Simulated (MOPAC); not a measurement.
# PM6 run of C4H3F3 (SMILES C=C(F)/C(F)=C/F)

Aim: the vertical ionisation energy of C4H3F3 at PM6, from 2 runs. 

Program for the calculation: MOPAC 23.2.5.

4 further runs of the same task are left out: 4 set aside as unsound or not needed.

### 1 The system as given

C4H3F3 has 10 atoms, charge 0, and is taken as a singlet. As SMILES, `C=C(F)/C(F)=C/F`. The shape was relaxed beforehand at PM6. This is one conformer, not always the lowest.

Bond lengths: C1–C2 1.331 Å, C2–F3 1.342 Å, C2–C4 1.469 Å, C4–F5 1.338 Å, C4–C6 1.342 Å, C6–F7 1.332 Å, C1–H8 1.084 Å, C1–H9 1.083 Å, C6–H10 1.087 Å. Some angles: C1–C2–F3 118.5°, C1–C2–C4 129.1°, F3–C2–C4 112.3°, C2–C4–F5 113.4°, C2–C4–C6 127.4°, F5–C4–C6 119.2°, C4–C6–F7 119.8°, C2–C1–H8 123.6°, C2–C1–H9 123.6°, C4–C6–H10 127.8°.

### 2 Vibrational wavenumbers at PM6

c4h3f3.mop

```
PM6 CHARGE=0 THERMO FORCE AUX(PRECISION=6) T=10M THREADS=1
C4H3F3, PM6

C 0.891110 1 -0.388644 1 -1.641409 1
C 0.037303 1 -0.431689 1 -0.621296 1
F -0.933505 1 -1.358645 1 -0.635914 1
C -0.017250 1 0.413759 1 0.578678 1
F 0.938494 1 1.349313 1 0.614310 1
C -0.894871 1 0.335781 1 1.590522 1
F -0.803722 1 1.186281 1 2.611939 1
H 0.847021 1 -1.063392 1 -2.488547 1
H 1.703232 1 0.324096 1 -1.712724 1
H -1.719080 1 -0.363215 1 1.704036 1
```

The run is started by

```bash
$ mopac c4h3f3.mop
```

c4h3f3.out:

```text
MOPAC v23.2.5
PM6 CALCULATION RESULTS
[...]
           Empirical Formula: C4 H3 F3  =    10 atoms
      MOLECULAR POINT GROUP   :   Cs
[...]
 DIPOLE           X         Y         Z       TOTAL
 POINT-CHG.    -0.736     1.235     0.007     1.438
 HYBRID         0.145    -0.287    -0.001     0.321
 SUM           -0.591     0.949     0.006     1.118
          GRADIENT NORM =   0.02679
[...]
         ENERGY IS NOT MEANINGFULL. ZERO POINT ENERGY PRINTED
[...]
 FREQUENCY           -16.02         C  1 -- C  2         +34.0% (-99.9%)      0.0%
[...]
 FREQUENCY           175.15         C  2 -- C  4         +18.8% (226.5%)      0.1%
[...]
 FREQUENCY          2128.32         C  1 -- C  2         +46.0% ( 98.6%)    100.0%
[...]
 FREQUENCY          2717.43         C  6 -- H 10         +92.3% ( 97.4%)     99.9%
[...]
 FREQUENCY          2719.69         C  1 -- H  9         +47.3% ( 70.7%)     98.4%
[...]
 FREQUENCY          2789.60         C  1 -- H  9         +48.9% ( 70.2%)     93.5%
[...]
   TEMP. (K)   PARTITION FUNCTION   H.O.F.    ENTHALPY  HEAT CAPACITY ENTROPY
                                   KCAL/MOL   CAL/MOLE    CAL/K/MOL  CAL/K/MOL
 298.00  VIB.     0.1056D+03                  2608.9511    17.4209    18.0141
         ROT.     0.2501D+06                   888.2803     2.9808    27.6809
         INT.     0.2640D+08                  3497.2314    20.4017    45.6950
         TRA.     0.1086D+28                  1480.4672     4.9680    39.9469
         TOT.                     -109.953    4977.6986    25.3697    85.6419
 200.00  VIB.     0.2486D+02                  1166.1715    11.9053    12.2163
         ROT.     0.1375D+06                   596.1613     2.9808    26.4922
[...]
           FORCE CONSTANT IN CARTESIAN COORDINATES (Millidynes/A)
    ATOM   CHEMICAL       X               Y               Z
   NUMBER   SYMBOL  FORCE CONSTANT  FORCE CONSTANT  FORCE CONSTANT
      1       C       18.118395        6.618866        1.926825
      2       C       19.558325        9.179718        1.935023
      3       F        2.453952        5.834775        0.274142
      4       C       14.438181        9.620151        1.778653
      5       F        2.343554        6.156218        0.266576
      6       C       13.659847        8.570659        1.694432
      7       F        2.718198        5.762846        0.256139
      8       H        1.908500        3.001884        0.343574
      9       H        1.904618        3.016334        0.338260
     10       H        1.978518        2.975999        0.316654
[...]
 * JOB ENDED NORMALLY *
[...]
```

Run time: 0.2 s. Hardware: 1 thread of Arm Neoverse V1, shared host.

### 3 The doublet cation: a single-point energy at PM6

run.mop

```
DISP UHF DOUBLET CHARGE=1 1SCF PM6 AUX(PRECISION=9) THREADS=1
job C4H3F3

C      0.891110 1    -0.388644 1    -1.641409 1
C      0.037303 1    -0.431689 1    -0.621296 1
F     -0.933505 1    -1.358645 1    -0.635914 1
C     -0.017250 1     0.413759 1     0.578678 1
F      0.938494 1     1.349313 1     0.614310 1
C     -0.894871 1     0.335781 1     1.590522 1
F     -0.803722 1     1.186281 1     2.611939 1
H      0.847021 1    -1.063392 1    -2.488547 1
H      1.703232 1     0.324096 1    -1.712724 1
H     -1.719080 1    -0.363215 1     1.704036 1
```

The run is started by

```bash
$ mopac run.mop
```

run.out:

```text
MOPAC v23.2.5
PM6 CALCULATION RESULTS
[...]
           Empirical Formula: C4 H3 F3  =    10 atoms
      MOLECULAR POINT GROUP   :   Cs
[...]
     SCF FIELD WAS ACHIEVED
[...]
                              SUM =        114.80927 KCAL/MOL = FINAL HEAT OF FORMATION
          TOTAL ENERGY            =      -1932.91883 EV
          ELECTRONIC ENERGY       =      -5700.83252 EV
          CORE-CORE REPULSION     =       3767.91370 EV
          COSMO AREA              =        127.39 SQUARE ANGSTROMS
          COSMO VOLUME            =        114.16 CUBIC ANGSTROMS
          IONIZATION POTENTIAL    =         16.623799 EV
          ALPHA SOMO LUMO (EV)    =        -16.624 -7.184
          BETA  SOMO LUMO (EV)    =        -17.156 -9.288
          NO. OF ALPHA ELECTRONS  =         20
          NO. OF BETA  ELECTRONS  =         19
          MOLECULAR WEIGHT        =        108.0629         POINT GROUP:  Cs
[...]
                             CARTESIAN COORDINATES
   1    C        0.891110000    -0.388644000    -1.641409000
   2    C        0.037303000    -0.431689000    -0.621296000
   3    F       -0.933505000    -1.358645000    -0.635914000
   4    C       -0.017250000     0.413759000     0.578678000
   5    F        0.938494000     1.349313000     0.614310000
   6    C       -0.894871000     0.335781000     1.590522000
   7    F       -0.803722000     1.186281000     2.611939000
   8    H        0.847021000    -1.063392000    -2.488547000
   9    H        1.703232000     0.324096000    -1.712724000
  10    H       -1.719080000    -0.363215000     1.704036000
           Empirical Formula: C4 H3 F3  =    10 atoms
[...]
              NET ATOMIC CHARGES AND DIPOLE CONTRIBUTIONS
  ATOM NO.   TYPE          CHARGE      No. of ELECS.   s-Pop       p-Pop
    1          C          -0.080947        4.0809     1.15797     2.92298
    2          C           0.187869        3.8121     1.12507     2.68706
    3          F          -0.054277        7.0543     1.97321     5.08107
    4          C           0.063913        3.9361     1.13856     2.79752
    5          F          -0.006871        7.0069     1.97346     5.03341
    6          C           0.222798        3.7772     1.18255     2.59465
    7          F           0.002749        6.9973     1.97269     5.02456
    8          H           0.225125        0.7749     0.77487
    9          H           0.216622        0.7834     0.78338
   10          H           0.223018        0.7770     0.77698
 DIPOLE           X         Y         Z       TOTAL
 POINT-CHG.     0.401    -1.535    -2.536     2.991
 HYBRID         0.050     0.220     0.228     0.321
 SUM            0.452    -1.316    -2.308     2.695
[...]
                    (S**2)  =    0.828744
[...]
 * JOB ENDED NORMALLY *
[...]
```

Run time: 0.04 s. Hardware: 1 thread of Arm Neoverse V1, shared host.

### 4 What came out

At PM6:

```
                                          quantity                 value
                     run 2, PM6: heat of formation       -110.0 kcal/mol
            run 2, PM6: lowest harmonic wavenumber  16i cm⁻¹ (imaginary)
           run 2, PM6: highest harmonic wavenumber             2790 cm⁻¹
                      doublet cation: total energy          -71.03346 Eh
        doublet cation: HOMO energy (over α and β)             -16.62 eV
        doublet cation: LUMO energy (over α and β)              -9.29 eV
                 doublet cation: heat of formation        114.8 kcal/mol
                              doublet cation: ⟨S²⟩                 0.829
vertical ionisation energy (to the doublet cation)              9.747 eV
```

What this shows: The vertical ionisation energy comes to 9.75 eV (225 kcal/mol). 1 mode is imaginary (lowest 16i cm⁻¹); so small a value may be numerical noise or a very soft motion.
